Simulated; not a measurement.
# DyPd2F: what a guessed cell relaxes into, part 3 of 3

Aim: relax a trial structure of DyPd2F and see where it ends.

DFT PBE, scalar-relativistic, plane waves, PAW; 4f electrons in the core of a trivalent norm-conserving potential.

### Step 6. Final relaxation

The end of the coarse run is made exact in the group found at a tolerance of 0.06 Å and reduced to its primitive cell.

input.yaml reads:

```yaml
crystal:
  lattice:
    - [4.5032787273, 0.0, 0.0]
    - [-2.2516393636, 3.8999537781, 0.0]
    - [0.0, 0.0, 5.0829101107]
  atoms:
    - { symbol: Dy, position: [0.0, 0.0, 0.4661709136] }
    - { symbol: Pd, position: [0.6666666667, 0.3333333333, 0.698656921] }
    - { symbol: Pd, position: [0.6666666667, 0.3333333333, 0.200051093] }
    - { symbol: F, position: [0.0, 0.0, 0.8936868924] }
basis:
  ecutwfc: 630
kpoints:
  mp_grid: { grid: [12, 12, 10] }
hamiltonian:
  xc: pbe
  pseudopotentials:
    kind: paw
    paw: { Dy: "pseudopotentials/pbe/nc/lanthanide_3plus/Dy.nc.paw" }
scf:
  occupations: { method: gaussian, width: 0.1 }
output:
  forces: true
  stress: true
  eigenvalues: true
  write_density: true
  write_potential: true
  elf: true
  volumetric_format: npy
relax:
  adjacent_minimum: "off"
  f_tol: 0.01
  max_steps: 80
  cell: { stress_tol: 0.05 }
```

The run is started by

```sh
$ dft run input.yaml --threads 1 --pin off --max-ram 2560MiB --backend cpu --events-out ev --progress --plain --runs-dir out
```

Log:

```text
Warning: RAYON_NUM_THREADS=1 ignored (pool sized by the plan → 1); use --threads N
Dy: read from a norm-conserving record beside PAW files; such a site has no one-centre terms, and under a hybrid no exact exchange with its core (scaled_semilocal), whatever hamiltonian.pseudopotentials.frozen_core_exchange says
Engine: dft, x86_64-unknown-linux-gnu
Pseudopotentials: kind: paw
Pseudopotential: Dy, nc, valence charge 11, recommended cutoff 625.861884 eV (normal), <dir>
Pseudopotential: Pd, paw, valence charge 18, recommended cutoff 420 eV (normal), Pd.paw
Pseudopotential: F, paw, valence charge 7, recommended cutoff 420 eV (normal), F.paw
Functional definition: PBE
  parameter kappa = 0.804
  parameter beta = 0.06672455060314922
  exchange = pbe_x(kappa = kappa, mu = beta*pi^2/3)
  correlation = pbe_c(beta = beta)
Crystal: 4 atoms, lattice volume = 89.269 Å³
Basis set: ecut = 630 eV, 3195 PW (Γ), exchange–correlation on 80×80×90 points (8 copies of the dense FFT grid, shifted against one another)
Bands: 33, of which v1, the nominal top of the filled ones, is band 27 counted from 1 (26 counted from 0)
Symmetry: 6 space group operations
Space group: P3m1 (ITA 156), of the structure as read, at distance tolerance 4.5e-5 Å
k-points: 162 of 1440 (time reversal used)
Non-local potential: Dy, projectors of the file, l = 0: 2, l = 1: 2, l = 2: 2, l = 3: 1
Non-local potential: Pd, projectors of the file, l = 0: 2, l = 1: 2, l = 2: 2, l = 3: 1
Non-local potential: F, projectors of the file, l = 0: 2, l = 1: 2, l = 2: 1
PAW form: soft (Blöchl's): semilocal exchange-correlation on the pseudo side does not see the compensation charge
PAW one-centre angular grid: Pd, 590 points (default); XC on 64 Gauss nodes
PAW one-centre angular grid: F, 110 points (default); XC on 64 Gauss nodes
Initial density: superposition of atomic densities (chi_scale 0.1, normalization cell, long waves kept (reshape's long-wave potential 0.09 eV rms))
Initial wavefunctions: pseudopotential atomic-orbital guess
Functional: x = pbe(κ = 0.804, μ = 0.2195149727645171), c = pbe(β = 0.06672455060314922)
SCF iter   1: F=—  HF=-15952.954621 eV  |F-HF|=—  |Δ(HF+E_count)|=         —  Δρ=3.51e-1  dr2=1.55e2  ethr=3.10e-3  ⟨swp⟩=7.0  Hψ=24547  notcnv=0
preconditioner: auto → LDOS  [metal: Δε(μ)=0.011 eV  Ē_g=5.417 eV  σ=0.100 eV  W_gap=0.06  n_scr=22 (ndim 8)  ℏωp=21.5 eV  f_vac=0.102  D(μ)=2.69/eV (n_scr^D=20)  β→1.0]
SCF iter   2: F=—  HF=-15950.442239 eV  |F-HF|=—  |Δ(HF+E_count)|=    2.51e0  Δρ=2.70e-1  dr2=5.40e1  ethr=3.10e-3  ⟨swp⟩=5.4  Hψ=18670  notcnv=0  defer=164
SCF iter   3: F=—  HF=-15939.129167 eV  |F-HF|=—  |Δ(HF+E_count)|=    1.13e1  Δρ=1.11e-1  dr2=9.34e0  ethr=3.10e-3  ⟨swp⟩=4.8  Hψ=15822  notcnv=0  defer=207
SCF iter   4: F=—  HF=-15937.066840 eV  |F-HF|=—  |Δ(HF+E_count)|=    2.06e0  Δρ=4.46e-2  dr2=2.44e0  ethr=3.10e-3  ⟨swp⟩=3.5  Hψ=12758  notcnv=0  defer=193
SCF iter   5: F=—  HF=-15936.586105 eV  |F-HF|=—  |Δ(HF+E_count)|=   4.81e-1  Δρ=2.07e-2  dr2=5.64e-1  ethr=3.10e-3  ⟨swp⟩=3.2  Hψ=8908  notcnv=0  defer=193
SCF iter   6: F=—  HF=-15936.462765 eV  |F-HF|=—  |Δ(HF+E_count)|=   1.23e-1  Δρ=7.81e-3  dr2=7.49e-2  ethr=1.04e-3  ⟨swp⟩=3.1  Hψ=10299  notcnv=0  defer=206
SCF iter   7: F=—  HF=-15936.453657 eV  |F-HF|=—  |Δ(HF+E_count)|=   9.11e-3  Δρ=5.87e-3  dr2=3.40e-2  ethr=1.39e-4  ⟨swp⟩=3.1  Hψ=11997  notcnv=0  defer=203
SCF iter   8: F=—  HF=-15936.446095 eV  |F-HF|=—  |Δ(HF+E_count)|=   7.56e-3  Δρ=1.56e-3  dr2=2.76e-3  ethr=6.29e-5  ⟨swp⟩=2.5  Hψ=6917  notcnv=0  defer=203
SCF iter   9: F=—  HF=-15936.445792 eV  |F-HF|=—  |Δ(HF+E_count)|=   3.03e-4  Δρ=2.62e-4  dr2=1.15e-4  ethr=5.11e-6  ⟨swp⟩=2.5  Hψ=9520  notcnv=0  defer=203
SCF iter  10: F=—  HF=-15936.445767 eV  |F-HF|=—  |Δ(HF+E_count)|=   2.47e-5  Δρ=4.55e-5  dr2=1.94e-6  ethr=2.13e-7  ⟨swp⟩=2.9  Hψ=9074  notcnv=0  defer=203
SCF iter  11: F=—  HF=-15936.445823 eV  |F-HF|=—  |Δ(HF+E_count)|=   5.61e-5  Δρ=2.25e-5  dr2=5.13e-7  ethr=3.59e-9  ⟨swp⟩=3.0  Hψ=10712  notcnv=0  defer=203
SCF iter  12: F=-15936.445823 eV  HF=-15936.445823 eV  |F-HF|=7.52e-8  |Δ(HF+E_count)|=   6.14e-8  Δρ=9.00e-6  dr2=8.50e-8  ethr=1.85e-10  ⟨swp⟩=21.1  Hψ=54241  notcnv=0
SCF 1 converged in 12 iterations: F = -15936.445823 eV  dr2 = 8.50e-8
relax step   1: F+E_penalty+E_count = -15936.44582317 eV  Δ(F+E_penalty+E_count) = +0.000e0 eV  max|allowed force component| = 2.592e-2 eV/Å  Δτ_max = 0.0000 Å  P = +0.378 GPa  Ω = 89.269 Å³  (12 SCF iters, dr2 threshold 1.00e-7 eV, accepted)
Crystal: 4 atoms, lattice volume = 90.207 Å³
Basis set: ecut = 630 eV, 3237 PW (Γ), exchange–correlation on 80×80×90 points (8 copies of the dense FFT grid, shifted against one another)
Initial density: handed on by an earlier stage of this run
Initial wavefunctions: those handed on with the density
iter 1 solved again at ethr=1.66e-5 eV; its pass at ethr=3.10e-3 eV (dr2=8.96e-3 eV) is discarded
SCF iter   1: F=—  HF=-15936.448129 eV  |F-HF|=—  |Δ(HF+E_count)|=         —  Δρ=2.21e-3  dr2=8.50e-3  ethr=1.66e-5  ⟨swp⟩=2.2  Hψ=26238  notcnv=0
preconditioner: auto → LDOS  [metal: Δε(μ)=0.056 eV  Ē_g=10.390 eV  σ=0.100 eV  W_gap=0.29  n_scr=22 (ndim 8)  ℏωp=23.5 eV  f_vac=0.130  D(μ)=1.61/eV (n_scr^D=8)  β→1.0]
SCF iter   2: F=—  HF=-15936.455953 eV  |F-HF|=—  |Δ(HF+E_count)|=   7.82e-3  Δρ=5.69e-3  dr2=5.05e-2  ethr=1.57e-5  ⟨swp⟩=3.2  Hψ=12873  notcnv=0  recentre
SCF iter   3: F=—  HF=-15936.446245 eV  |F-HF|=—  |Δ(HF+E_count)|=   9.71e-3  Δρ=5.84e-4  dr2=5.18e-4  ethr=1.57e-5  ⟨swp⟩=3.0  Hψ=10425  notcnv=0  defer=2
SCF iter   4: F=—  HF=-15936.446150 eV  |F-HF|=—  |Δ(HF+E_count)|=   9.45e-5  Δρ=1.36e-4  dr2=1.91e-5  ethr=9.60e-7  ⟨swp⟩=2.2  Hψ=9149  notcnv=0  defer=2
SCF iter   5: F=—  HF=-15936.446206 eV  |F-HF|=—  |Δ(HF+E_count)|=   5.59e-5  Δρ=4.75e-5  dr2=7.49e-7  ethr=3.53e-8  ⟨swp⟩=3.0  Hψ=9652  notcnv=0  defer=2
SCF iter   6: F=-15936.446207 eV  HF=-15936.446207 eV  |F-HF|=1.54e-8  |Δ(HF+E_count)|=   2.99e-7  Δρ=1.04e-5  dr2=6.42e-8  ethr=7.41e-10  ⟨swp⟩=17.4  Hψ=48256  notcnv=0
SCF 2 converged in 6 iterations: F = -15936.446207 eV  dr2 = 6.42e-8
relax step   2: F+E_penalty+E_count = -15936.44620665 eV  Δ(F+E_penalty+E_count) = -3.835e-4 eV  max|allowed force component| = 4.621e-2 eV/Å  Δτ_max = 0.0073 Å  P = -0.238 GPa  Ω = 90.207 Å³  energy of the carried Pulay correction = -2.596e-4 eV  (6 SCF iters, dr2 threshold 4.00e-7 eV, accepted)
Crystal: 4 atoms, lattice volume = 89.904 Å³
Basis set: ecut = 630 eV, 3231 PW (Γ), exchange–correlation on 80×80×90 points (8 copies of the dense FFT grid, shifted against one another)
iter 1 solved again at ethr=1.74e-6 eV; its pass at ethr=3.10e-3 eV (dr2=9.40e-4 eV) is discarded
SCF iter   1: F=—  HF=-15936.446802 eV  |F-HF|=—  |Δ(HF+E_count)|=         —  Δρ=7.00e-4  dr2=1.10e-3  ethr=1.74e-6  ⟨swp⟩=3.4  Hψ=25941  notcnv=0
preconditioner: auto → LDOS  [metal: Δε(μ)=0.051 eV  Ē_g=10.372 eV  σ=0.100 eV  W_gap=0.27  n_scr=22 (ndim 8)  ℏωp=23.5 eV  f_vac=0.129  D(μ)=1.55/eV (n_scr^D=8)  β→1.0]
SCF iter   2: F=—  HF=-15936.447959 eV  |F-HF|=—  |Δ(HF+E_count)|=   1.16e-3  Δρ=2.10e-3  dr2=7.15e-3  ethr=1.74e-6  ⟨swp⟩=3.2  Hψ=11762  notcnv=0  recentre
SCF iter   3: F=—  HF=-15936.446569 eV  |F-HF|=—  |Δ(HF+E_count)|=   1.39e-3  Δρ=1.31e-4  dr2=2.80e-5  ethr=1.74e-6  ⟨swp⟩=3.1  Hψ=10626  notcnv=0
SCF iter   4: F=—  HF=-15936.446622 eV  |F-HF|=—  |Δ(HF+E_count)|=   5.25e-5  Δρ=4.46e-5  dr2=2.92e-6  ethr=5.19e-8  ⟨swp⟩=2.9  Hψ=9831  notcnv=0
SCF iter   5: F=—  HF=-15936.446621 eV  |F-HF|=—  |Δ(HF+E_count)|=   6.54e-7  Δρ=1.62e-5  dr2=1.74e-7  ethr=5.41e-9  ⟨swp⟩=2.9  Hψ=8614  notcnv=0
SCF iter   6: F=-15936.446621 eV  HF=-15936.446621 eV  |F-HF|=1.07e-7  |Δ(HF+E_count)|=   5.09e-9  Δρ=1.13e-5  dr2=1.19e-7  ethr=3.03e-10  ⟨swp⟩=15.0  Hψ=45818  notcnv=0
SCF 3 converged in 6 iterations: F = -15936.446621 eV  dr2 = 1.19e-7
relax step   3: F+E_penalty+E_count = -15936.44662120 eV  Δ(F+E_penalty+E_count) = -4.146e-4 eV  max|allowed force component| = 2.332e-2 eV/Å  Δτ_max = 0.0013 Å  P = -0.032 GPa  Ω = 89.904 Å³  energy of the carried Pulay correction = -1.760e-4 eV  (6 SCF iters, dr2 threshold 1.63e-7 eV, accepted)
Crystal: 4 atoms, lattice volume = 89.891 Å³
iter 1 solved again at ethr=6.10e-7 eV; its pass at ethr=3.10e-3 eV (dr2=3.30e-4 eV) is discarded
SCF iter   1: F=—  HF=-15936.446821 eV  |F-HF|=—  |Δ(HF+E_count)|=         —  Δρ=7.65e-4  dr2=3.08e-4  ethr=6.10e-7  ⟨swp⟩=3.0  Hψ=26308  notcnv=0
preconditioner: auto → LDOS  [metal: Δε(μ)=0.056 eV  Ē_g=10.380 eV  σ=0.100 eV  W_gap=0.30  n_scr=22 (ndim 8)  ℏωp=23.5 eV  f_vac=0.129  D(μ)=1.53/eV (n_scr^D=8)  β→1.0]
SCF iter   2: F=—  HF=-15936.446800 eV  |F-HF|=—  |Δ(HF+E_count)|=   2.09e-5  Δρ=5.17e-4  dr2=3.80e-4  ethr=5.70e-7  ⟨swp⟩=3.0  Hψ=9003  notcnv=0
SCF iter   3: F=—  HF=-15936.446732 eV  |F-HF|=—  |Δ(HF+E_count)|=   6.79e-5  Δρ=2.92e-4  dr2=1.36e-4  ethr=5.70e-7  ⟨swp⟩=3.0  Hψ=9429  notcnv=0
SCF iter   4: F=—  HF=-15936.446709 eV  |F-HF|=—  |Δ(HF+E_count)|=   2.33e-5  Δρ=6.62e-5  dr2=6.83e-6  ethr=2.51e-7  ⟨swp⟩=2.5  Hψ=7765  notcnv=0
SCF iter   5: F=—  HF=-15936.446760 eV  |F-HF|=—  |Δ(HF+E_count)|=   5.06e-5  Δρ=2.59e-5  dr2=5.52e-7  ethr=1.27e-8  ⟨swp⟩=3.5  Hψ=10097  notcnv=0
SCF iter   6: F=—  HF=-15936.446760 eV  |F-HF|=—  |Δ(HF+E_count)|=   3.63e-8  Δρ=7.24e-6  dr2=4.34e-8  ethr=1.02e-9  ⟨swp⟩=2.7  Hψ=8945  notcnv=0
SCF iter   7: F=-15936.446760 eV  HF=-15936.446760 eV  |F-HF|=9.65e-9  |Δ(HF+E_count)|=   2.47e-9  Δρ=3.52e-6  dr2=1.17e-8  ethr=6.30e-11  ⟨swp⟩=13.1  Hψ=41180  notcnv=0
SCF 4 converged in 7 iterations: F = -15936.446760 eV  dr2 = 1.17e-8
relax step   4: F+E_penalty+E_count = -15936.44675957 eV  Δ(F+E_penalty+E_count) = -1.384e-4 eV  max|allowed force component| = 7.784e-3 eV/Å  Δτ_max = 0.0056 Å  P = -0.012 GPa  Ω = 89.891 Å³  energy of the carried Pulay correction = -1.724e-4 eV  (7 SCF iters, dr2 threshold 3.40e-8 eV, accepted)
Initial wavefunctions: pseudopotential atomic-orbital guess (no wavefunctions were taken with the density)
iter 1 solved again at ethr=1.12e-7 eV; its pass at ethr=3.10e-3 eV (dr2=6.02e-5 eV) is discarded
SCF iter   1: F=—  HF=-15936.446892 eV  |F-HF|=—  |Δ(HF+E_count)|=         —  Δρ=1.75e-5  dr2=2.83e-8  ethr=1.12e-7  ⟨swp⟩=5.7  Hψ=41749  notcnv=0
preconditioner: auto → LDOS  [metal: Δε(μ)=0.056 eV  Ē_g=10.381 eV  σ=0.100 eV  W_gap=0.30  n_scr=22 (ndim 8)  ℏωp=23.5 eV  f_vac=0.128  D(μ)=1.54/eV (n_scr^D=8)  β→1.0]
SCF iter   2: F=—  HF=-15936.446950 eV  |F-HF|=—  |Δ(HF+E_count)|=   5.88e-5  Δρ=4.79e-6  dr2=1.55e-8  ethr=5.24e-11  ⟨swp⟩=4.5  Hψ=14967  notcnv=0
SCF iter   3: F=—  HF=-15936.446950 eV  |F-HF|=—  |Δ(HF+E_count)|=  2.07e-10  Δρ=4.66e-6  dr2=1.65e-8  ethr=2.88e-11  ⟨swp⟩=3.0  Hψ=9775  notcnv=0
SCF iter   4: F=—  HF=-15936.446950 eV  |F-HF|=—  |Δ(HF+E_count)|=  5.78e-10  Δρ=1.22e-6  dr2=1.10e-9  ethr=2.88e-11  ⟨swp⟩=2.3  Hψ=7320  notcnv=0
SCF iter   5: F=—  HF=-15936.446950 eV  |F-HF|=—  |Δ(HF+E_count)|=  1.93e-10  Δρ=7.50e-7  dr2=7.27e-10  ethr=2.04e-12  ⟨swp⟩=3.0  Hψ=9647  notcnv=0
SCF iter   6: F=-15936.446950 eV  HF=-15936.446950 eV  |F-HF|=2.44e-10  |Δ(HF+E_count)|=  3.46e-10  Δρ=2.51e-7  dr2=3.59e-11  ethr=1.00e-12  ⟨swp⟩=9.5  Hψ=37112  notcnv=0
SCF 5 converged in 6 iterations: F = -15936.446950 eV  dr2 = 3.59e-11
relax step   5: F+E_penalty+E_count = -15936.44695031 eV  Δ(F+E_penalty+E_count) = -1.907e-4 eV  max|allowed force component| = 7.795e-3 eV/Å  Δτ_max = 0.0000 Å  P = -0.008 GPa  Ω = 89.891 Å³  stress off target by 4.17e-2 GPa  SCF on the basis re-selected at this cell (its energy is not comparable with the rows above)  (6 SCF iters)
basis re-selected at this cell: Δ(F+E_penalty+E_count) = -1.907e-4 eV, ΔP = +0.004 GPa vs the last step (what re-selecting the basis moved, of the pressure what is left beyond the Pulay correction that the steps carried, after the strain that the cell walked since its last selection, with what the two solves' SCF thresholds leave and, on support functions, any second-order correction that the steps lacked; it is no measure of the basis error at this ecutwfc). This SCF's stress stands 4.17e-2 GPa from its target on what of the cell is left free (relax.cell.stress_tol is 5.00e-2 GPa) and its largest allowed force component is 7.79e-3 eV/Å (relax.f_tol is 1.00e-2 eV/Å): within both
SCF converged after 6 iterations
Free energy (F): -15936.446950 eV
Harris-Foulkes:  -15936.446950 eV  (|F-HF|=2.44e-10)
Internal energy: -15936.439266 eV  (E = F + TS)
E sigma→0 (E₀):  -15936.443108 eV
Entropy (-TS):   -0.007684 eV (-1.921 meV/atom)
Fermi energy:    9.115950 eV
--- Per-component energies (eV) ---
  E_band       = -768.986789
  E_kinetic    = 1528.416484
  E_local      = -7141.067770  (includes V_loc(G=0)·N_el)
  E_nonlocal   = 533.683532
  E_hartree    = 2883.268753
  E_xc         = -714.093374
  E_vxc        = -724.887150  (∫ρ·V_xc dr)
  E_paw        = -7704.539145  (= ΣΔE_a)
  E_vpaw       = -731.669979  (= ΣTr[D̂ρ^β])
  E_aug_tail   = 0.000458  (compensation charges beyond the density's cutoff)
  E_ewald      = -5322.108206
  E_smearing   = -0.007684  (= −TS)
  E_closure    = -0.000000  (closes the sum)
  Σ components = -15936.446950   (vs F -15936.446950, Δ=0.00e0)
--- Forces (eV/Å), atoms counted from 1 ---
  atom   1  Dy     0.00000000    -0.00000000     0.00238464
  atom   2  Pd    -0.00000000     0.00000000    -0.00377491
  atom   3  Pd    -0.00000000     0.00000000     0.00779255
  atom   4  F      0.00000000    -0.00000000    -0.00641139
  max |Σ_I F_I| component: 9.11e-6 eV/Å
--- Stress (GPa, compression-positive) ---
        0.009039      -0.000000      -0.000000
       -0.000000       0.009039       0.000000
       -0.000000       0.000000      -0.041653
  P = ⅓ Tr σ = -0.0079 GPa (-0.079 kbar)
--- Band table (eV; the first three rows and the last of 162) ---
  k-point 0: bands = ["-74.0246", "-73.9403", "-40.1021", "-39.7610", "-39.7610", "-39.6636", "-39.6636", "-39.6199", "-37.8616", "-14.8323", "-13.6231", "-13.6231", "-12.8877", "4.2183", "4.2974", "4.2974", "4.9441", "6.2602", "6.2602", "6.2770", "7.5453", "7.5453", "7.7709", "7.7709", "8.6767", "9.0361", "9.0361", "11.3634", "11.6719", "11.6719", "13.7260", "13.7260", "14.4260"]
  k-point 1: bands = ["-74.0240", "-73.9410", "-40.0908", "-39.7604", "-39.7604", "-39.6642", "-39.6642", "-39.6318", "-37.8615", "-14.8535", "-13.6231", "-13.6231", "-12.8570", "4.1364", "4.2899", "4.2899", "5.0314", "6.2967", "6.2967", "6.3412", "7.5568", "7.5568", "7.7694", "7.7694", "8.6198", "8.9282", "8.9282", "11.0788", "11.7660", "11.7660", "13.7370", "13.7370", "14.5128"]
  k-point 2: bands = ["-74.0221", "-73.9429", "-40.0578", "-39.7588", "-39.7588", "-39.6661", "-39.6658", "-39.6658", "-37.8613", "-14.9062", "-13.6228", "-13.6228", "-12.7793", "3.9323", "4.2702", "4.2702", "5.2966", "6.4060", "6.4060", "6.5039", "7.5843", "7.5843", "7.7610", "7.7610", "8.4576", "8.6610", "8.6610", "10.3842", "11.9950", "11.9950", "13.7630", "13.7630", "14.7966"]
  k-point 161: bands = ["-74.0166", "-73.9484", "-39.8933", "-39.8320", "-39.7584", "-39.7549", "-39.6724", "-39.6706", "-37.8562", "-15.0175", "-13.6494", "-13.6464", "-12.5886", "3.5872", "4.1050", "4.1654", "6.8594", "7.1039", "7.1931", "7.2711", "7.3026", "7.5321", "7.6236", "7.7907", "7.8937", "7.9457", "8.9022", "10.1264", "11.3975", "11.9968", "12.9366", "14.4482", "14.5163"]
--- Relaxed structure (4 steps of the walk, 4 accepted, 1 SCFs on fresh bases) ---
  F+E_penalty+E_count = -15936.44695031 eV   max|allowed force component| = 7.795e-3 eV/Å   (the final SCF, on the basis selected at the relaxed cell)
  cell:  # Å, volume = 89.8906 Å³
    - [4.506871383520812, -2.8890537606234383e-11, -3.234331205390515e-34]
    - [-2.253435691735386, 3.903065109732588, 1.0020204566878497e-33]
    - [-3.65063230161352e-34, 1.095189690484056e-33, 5.110147404114165]
  atoms:
    - { symbol: Dy, position: [-2.7755575615628914e-17, -1.9547597562277303e-33, 0.4671675943827842] }
    - { symbol: Pd, position: [0.6666666666666667, 0.3333333333333333, 0.6989196697329377] }
    - { symbol: Pd, position: [0.6666666666666667, 0.3333333333333333, 0.20133826577478708] }
    - { symbol: F, position: [-2.7755575615628914e-17, -3.781945717805201e-33, 0.8911402901094909] }
```

Wall time 7.2 min (1 thread of Intel Xeon at 2.70GHz, shared host); peak memory 0.88 GiB.

Relaxation path:

```
step  energy from step 1 (eV/cell)  largest force component (eV/Å)  pressure (GPa)  volume (Å³)
   1                        0.0000                          0.0259            0.38        89.27
   2                       -0.0004                          0.0462           -0.24        90.21
   3                       -0.0008                          0.0233           -0.03        89.90
   4                       -0.0009                          0.0078           -0.01        89.89
   5                       -0.0011                          0.0078           -0.01        89.89
```

Step 1 is the start. Step 5 repeats the geometry before it on a plane-wave basis chosen anew for that cell, so its energy need not be comparable with the rows above.

|  | before | after | change |
| --- | --- | --- | --- |
| a (Å) | 4.503 | 4.507 | +0.1 % |
| b (Å) | 4.503 | 4.507 | +0.1 % |
| c (Å) | 5.083 | 5.110 | +0.5 % |
| volume (Å³/atom) | 22.32 | 22.47 | +0.7 % |
| shortest distance (Å) | 2.173 | 2.167 | -0.3 % |
| space group (0.01 Å) | P3m1 | P3m1 | same |

Forces and stress were held to the start's 6 operations: a distortion of lower symmetry was not tested.

Density in a lattice plane of the grid's cell (edges 4.51 and 5.11 Å, at 1.000 of the third edge), which holds Dy and F.

Ten even steps from '0' (0.05 e/Å³) to '9' (13.27 e/Å³):
```
6520000000000000000025
9841000000000000000148
8631000000000000000136
3210000000000000000012
0000000000000000000000
0000000000000000000000
0000000000000000000000
1110000000000000000011
1221000000000000000122
0121000000000000000121
0121100000000000001121
1121000000000000000121
2110000000000000000011
0000000000000000000000
0000000000000000000000
0000000000000000000000
0000000000000000000000
0000000000000000000000
0000000000000000000000
1100000000000000000001
```
Columns run along the first of these edges and rows up along the second, over one cell in 22 and 20 even steps from the bottom left corner. Atoms in the plane (fractional): Dy at (1.00, 0.47), F at (1.00, 0.89).

ELF in the same plane.

Ten even steps from '0' (0.04) to '9' (0.87):
```
7898630000000000036898
5689741000000000147986
6798730000000000037897
8887510001111100015789
7764200011111110002467
1110000122222221000011
4431000223333322000134
9986310133333331013689
7899731123333321137998
0289841123333321148982
0179841123333321148971
5699731123333321137996
9998510123333321015899
9975201233333332102579
4321001233222332100123
0000001222222222100000
0000001111111111100000
3321000011111110000123
8764100000000000001467
9997410000000000014799
```
Columns run along the first of these edges and rows up along the second, over one cell in 22 and 20 even steps from the bottom left corner. Atoms in the plane (fractional): Dy at (1.00, 0.47), F at (1.00, 0.89).

Both are smooth fields of the valence electrons: close to the nuclei they are not physical.

Maxima of ELF outside the ion cores: 0.82 in the shell around F, 0.6 Å from F.

### Step 7. Summary of results

This closing draws on all 3 parts. Changes of volume or cell count from the first structure of part 1.

| quantity | value |
| --- | --- |
| symmetry at the end (tolerance 0.05 Å) | space group P3m1 (No. 156) |
| conventional cell | a = 4.507 Å, b = 4.507 Å, c = 5.110 Å, α = 90.00°, β = 90.00°, γ = 120.00° |
| volume | 22.47 Å³/atom |
| energy over the elements (uncorrected; H, N, O, F and Cl as molecules) | -1.00 eV/atom |
| gap on the mesh | none (metal) |

**Reading.** The space group P3m1 (No. 156) is kept, and the volume per atom grows by 28.4 % from the first guess. It lies below the elements, which doesn't yet make it stable: competing phases were not computed in this session. No finished test with a distortion of lower symmetry is shown, so the end may be a saddle point. Spin-orbit coupling is left out for Dy. The lanthanide's 4f electrons sit in the core of its potential, so it is trivalent by construction and shows no f bands or moments. Other magnetic orders were not searched.

